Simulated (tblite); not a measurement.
# GFN2-xTB run of CH3AlFN (SMILES F[CH]1[NH][AlH]1)

We compute a geometry optimisation of CH3AlFN. The job is set up through a Python script.

The results are computed with tblite 0.8.0.

28 further runs of the same task are left out: 28 set aside as unsound or not needed.

### Step 1. Starting point

The species is CH3AlFN (7 atoms), meant as a singlet with charge 0. As SMILES, `F[CH]1[NH][AlH]1`. Geometry: a GFN2-xTB relaxation, a rough one for these elements and not checked as a minimum. The run starts from this shape.

Bond lengths: F1–C2 1.390 Å, C2–N3 1.523 Å, C2–Al4 1.954 Å, N3–Al4 1.752 Å, C2–H5 1.096 Å, N3–H6 1.012 Å, Al4–H7 1.532 Å. Some angles: F1–C2–N3 111.8°, F1–C2–Al4 119.6°, N3–C2–Al4 59.0°, C2–N3–Al4 72.9°, C2–Al4–N3 48.1°, F1–C2–H5 104.9°, N3–C2–H5 114.2°, Al4–C2–H5 134.5°, C2–N3–H6 117.2°, Al4–N3–H6 169.4°.

### Step 2. A structure relaxation at GFN2-xTB

Input file molecule.xyz:

```xyz
7
start geometry
F     -1.828180    -0.302980    -0.134150
C     -0.602280     0.279870    -0.432380
N      0.276880     0.413080     0.803710
Al     1.035760    -0.769480    -0.243590
H     -0.852710     1.233720    -0.910480
H     -0.050810     1.024640     1.540470
H      2.021340    -1.878840    -0.623600
```

Input file script.py:

```python
import json
import numpy as np
from tblite.interface import Calculator
from tblite.interface import symbols_to_numbers
from scipy.optimize import minimize

symbols = list(map(str, np.loadtxt("molecule.xyz", skiprows=2, usecols=0, dtype=str, ndmin=1)))
numbers = np.array(symbols_to_numbers(symbols))
positions = np.loadtxt("molecule.xyz", skiprows=2, usecols=(1, 2, 3), ndmin=2) / 0.52917721

calc = Calculator("GFN2-xTB", numbers, positions, charge=0, uhf=0)
calc.set("verbosity", 0)
calc.set("accuracy", 0.01)
last, frames, energies, grads = [None], [], [], []

def fun(x):
    calc.update(x.reshape(-1, 3))
    last[0] = calc.singlepoint(last[0])
    return float(last[0].get('energy')), last[0].get('gradient').ravel()

def show(x):
    e, g = fun(x)
    frames.append(x.reshape(-1, 3).tolist())
    energies.append(e)
    grads.append(g.reshape(-1, 3).tolist())
    print(f"{len(energies) - 1:4d} {e:16.9f} {np.abs(g).max():12.3e} {np.linalg.norm(g):12.3e}")

print("step      energy/Eh       max grad     grad norm")
show(positions.ravel())
opt = minimize(fun, positions.ravel(), jac=True, method="BFGS", callback=show, options={"gtol": 3e-05, "maxiter": 500})
print("converged:", opt.success, "-", opt.message)
fun(opt.x)
result = last[0]
final = opt.x.reshape(-1, 3)
print("final geometry (angstrom)")
for s, p in zip(symbols, final * 0.529177210903):
    print(f"{s:<2} {p[0]:12.6f} {p[1]:12.6f} {p[2]:12.6f}")
print(f"total energy: {result.get('energy') * 627.5095:.8f} kcal/mol")
eps = np.atleast_2d(result.get("orbital-energies")) * 27.211386
occ = np.atleast_2d(result.get("orbital-occupations"))
filled = occ.sum(axis=0) if eps.shape[0] == 1 else occ[0]
homo = np.nonzero(filled > 0.5)[0].max()
print(f"HOMO {eps[0, homo]:.4f} eV")
if homo + 1 < eps.shape[1]:
    print(f"LUMO {eps[0, homo + 1]:.4f} eV, gap {eps[0, homo + 1] - eps[0, homo]:.4f} eV")
mu = result.get("dipole") * 2.541746
print(f"dipole: {np.linalg.norm(mu):.4f} D, components " + " ".join(f"{c:.4f}" for c in mu))
q = result.get("charges")
print("Charges:", " ".join(f"{s}{i + 1}={c:+.4f}" for i, (s, c) in enumerate(zip(symbols, q))))
out = {k: np.asarray(result.get(k)).tolist() for k in ("energy", "gradient", "charges", "dipole", "orbital-energies", "orbital-occupations")}
out.update(symbols=symbols, positions=(positions * 0.529177210903).tolist(), final=final.tolist(), frames=frames, step_energies=energies, grads=grads, success=bool(opt.success))
json.dump(out, open("results.json", "w"))
```

On the command line:

```console
python script.py
```

The program printed:

```text
step      energy/Eh       max grad     grad norm
   0    -12.326007756    3.147e-04    6.763e-04
   1    -12.326008090    2.312e-04    4.143e-04
   2    -12.326008393    1.697e-04    3.639e-04
   3    -12.326008610    1.946e-04    3.930e-04
   4    -12.326008903    2.155e-04    4.264e-04
   5    -12.326009223    1.760e-04    3.905e-04
   6    -12.326009435    1.165e-04    2.615e-04
   7    -12.326009521    7.902e-05    1.719e-04
   8    -12.326009564    7.719e-05    1.533e-04
   9    -12.326009609    6.066e-05    1.564e-04
  10    -12.326009655    6.041e-05    1.580e-04
  11    -12.326009699    6.286e-05    1.574e-04
  12    -12.326009744    9.511e-05    1.650e-04
  13    -12.326009798    1.015e-04    1.755e-04
  14    -12.326009854    8.223e-05    1.723e-04
  15    -12.326009903    8.666e-05    1.631e-04
  16    -12.326009952    8.759e-05    1.734e-04
  17    -12.326010017    9.186e-05    2.044e-04
  18    -12.326010101    9.374e-05    2.192e-04
  19    -12.326010174    6.116e-05    1.710e-04
  20    -12.326010210    4.643e-05    1.085e-04
  21    -12.326010227    4.657e-05    9.841e-05
  22    -12.326010247    4.881e-05    1.203e-04
  23    -12.326010280    6.566e-05    1.529e-04
  24    -12.326010329    7.463e-05    1.720e-04
  25    -12.326010378    6.131e-05    1.474e-04
  26    -12.326010406    5.161e-05    1.071e-04
  27    -12.326010425    4.885e-05    9.166e-05
  28    -12.326010439    4.670e-05    9.019e-05
  29    -12.326010453    3.518e-05    7.706e-05
  30    -12.326010461    2.466e-05    5.072e-05
converged: True - Optimization terminated successfully.
final geometry (angstrom)
F     -1.822706    -0.309773    -0.137568
C     -0.599799     0.282927    -0.433771
N      0.278117     0.416078     0.803055
Al     1.035070    -0.770121    -0.242008
H     -0.857464     1.236881    -0.907588
H     -0.050721     1.026059     1.541368
H      2.017504    -1.882041    -0.623508
total energy: -7734.68866130 kcal/mol
HOMO -9.9233 eV
LUMO -7.8037 eV, gap 2.1196 eV
dipole: 2.9693 D, components 2.9388 0.0859 -0.4161
Charges: F1=-0.2650 C2=+0.0778 N3=-0.3509 Al4=+0.3799 H5=+0.0423 H6=+0.1582 H7=-0.0423
```

Run time: 0.79 s. Hardware: 1 thread of Intel Xeon at 2.70GHz, shared host.

Steps, from the record of the run:

| step | energy from the first frame kept (eV) | largest force (eV/Å) |
| --- | --- | --- |
| 0 | 0.0000 | 0.0220 |
| 2 | 0.0000 | 0.0106 |
| 4 | 0.0000 | 0.0123 |
| 6 | 0.0000 | 0.0069 |
| 8 | 0.0000 | 0.0048 |
| 10 | -0.0001 | 0.0044 |
| 12 | -0.0001 | 0.0050 |
| 14 | -0.0001 | 0.0042 |
| 16 | -0.0001 | 0.0057 |
| 18 | -0.0001 | 0.0062 |
| 20 | -0.0001 | 0.0027 |
| 22 | -0.0001 | 0.0030 |
| 24 | -0.0001 | 0.0048 |
| 26 | -0.0001 | 0.0032 |
| 28 | -0.0001 | 0.0032 |
| 30 | -0.0001 | 0.0016 |

After the run. Bond lengths: F1–C2 1.391 Å, C2–N3 1.523 Å, C2–Al4 1.954 Å, N3–Al4 1.753 Å, C2–H5 1.096 Å, N3–H6 1.013 Å, Al4–H7 1.532 Å. Some angles: F1–C2–N3 111.8°, F1–C2–Al4 119.0°, N3–C2–Al4 59.0°, C2–N3–Al4 72.9°, C2–Al4–N3 48.1°, F1–C2–H5 104.9°, N3–C2–H5 114.2°, Al4–C2–H5 135.1°, C2–N3–H6 117.2°, Al4–N3–H6 169.3°.

### Step 3. Summary of results

Level: GFN2-xTB.

| quantity | value |
| --- | --- |
| total energy at the end | -12.32601 Eh |
| dipole moment | 2.97 D |
| HOMO energy | -9.92 eV |
| LUMO energy | -7.80 eV |
| HOMO–LUMO gap | 2.12 eV |

**Reading.** At the final geometry: Bond lengths: F1–C2 1.391 Å, C2–N3 1.523 Å, C2–Al4 1.954 Å, N3–Al4 1.753 Å, C2–H5 1.096 Å, N3–H6 1.013 Å, Al4–H7 1.532 Å. Some angles: F1–C2–N3 111.8°, F1–C2–Al4 119.0°, N3–C2–Al4 59.0°, C2–N3–Al4 72.9°, C2–Al4–N3 48.1°, F1–C2–H5 104.9°, N3–C2–H5 114.2°, Al4–C2–H5 135.1°, C2–N3–H6 117.2°, Al4–N3–H6 169.3°. The optimisation took 30 steps and changed the energy by -0.000 eV. Mulliken charges run from -0.35 on N3 to +0.38 on Al4.
